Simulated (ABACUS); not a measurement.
Wanted: the native input for an ABACUS 3.10.1 run.

```
Task                                          : single point
Functional                                    : PBE
Potentials or basis                           : PseudoDojo NC SR 0.4.1 PBE standard
Cutoff                                        : 1034 eV
Density cutoff                                : 4136 eV
Basis                                         : plane waves
k mesh                                        : 8 × 8 × 8
Occupations                                   : fermi-dirac, width 0.05 eV
Spin                                          : no spin polarisation
Radial cutoff of the potentials (pseudo_rcut) : 7 bohr
SCF threshold on the density                  : 1e-08
Max SCF steps                                 : 100
Eigensolver                                   : dav
Mixing                                        : broyden
Mixing share                                  : 0.7
Symmetry key                                  : 1
Bands                                         : 21
```

Crystal: WAu.

```xyz
2
Lattice="0.0000 2.7480 2.7480 2.7480 0.0000 2.7480 2.7480 2.7480 0.0000" Properties=species:S:1:pos:R:3 pbc="T T T"
W     0.0000    0.0000    0.0000
Au    4.1220    4.1220    4.1220
```

The cell was built by a generator and needn't be a form met in nature.

One way to write it, as run:

INPUT

```
INPUT_PARAMETERS
suffix              WAu
calculation         scf
basis_type          pw
pseudo_dir          ./
symmetry            1
dft_functional      pbe
ecutwfc             76
pseudo_rcut         7
nspin               1
nbands              21
ks_solver           dav
smearing_method     fd
smearing_sigma      0.00367493
scf_thr             1e-08
scf_nmax            100
mixing_type         broyden
mixing_beta         0.7
cal_force           1
cal_stress          1
kpar                4
```

STRU

```
ATOMIC_SPECIES
W 183.8400 W.upf
Au 196.9666 Au.upf

LATTICE_CONSTANT
1.8897261246

LATTICE_VECTORS
0.0000000000 2.7479792600 2.7479792600
2.7479792600 0.0000000000 2.7479792600
2.7479792600 2.7479792600 0.0000000000

ATOMIC_POSITIONS
Direct

W
0.0
1
0.0000000000 0.0000000000 0.0000000000 1 1 1

Au
0.0
1
0.7500000000 0.7500000000 0.7500000000 1 1 1
```

KPT

```
K_POINTS
0
Gamma
8 8 8 0 0 0
```

Potentials or basis: PseudoDojo NC SR 0.4.1 PBE standard, plane waves.

Command:

```console
$ OMP_NUM_THREADS=1 mpirun -np 4 abacus > log
```

Results of the run:

```
Pressure               : 32.7 GPa
Band gap on the k mesh : none (metal or under the smearing width)
```

Caveat: the pressure on the cell as given is tens of GPa.

Run time: 16 s on 4 MPI ranks on Intel(R) Xeon(R) Platinum 8259CL CPU @ 2.50GHz (Skylake/Cascade Lake), on a shared host, peak memory 0.4 GiB a rank.
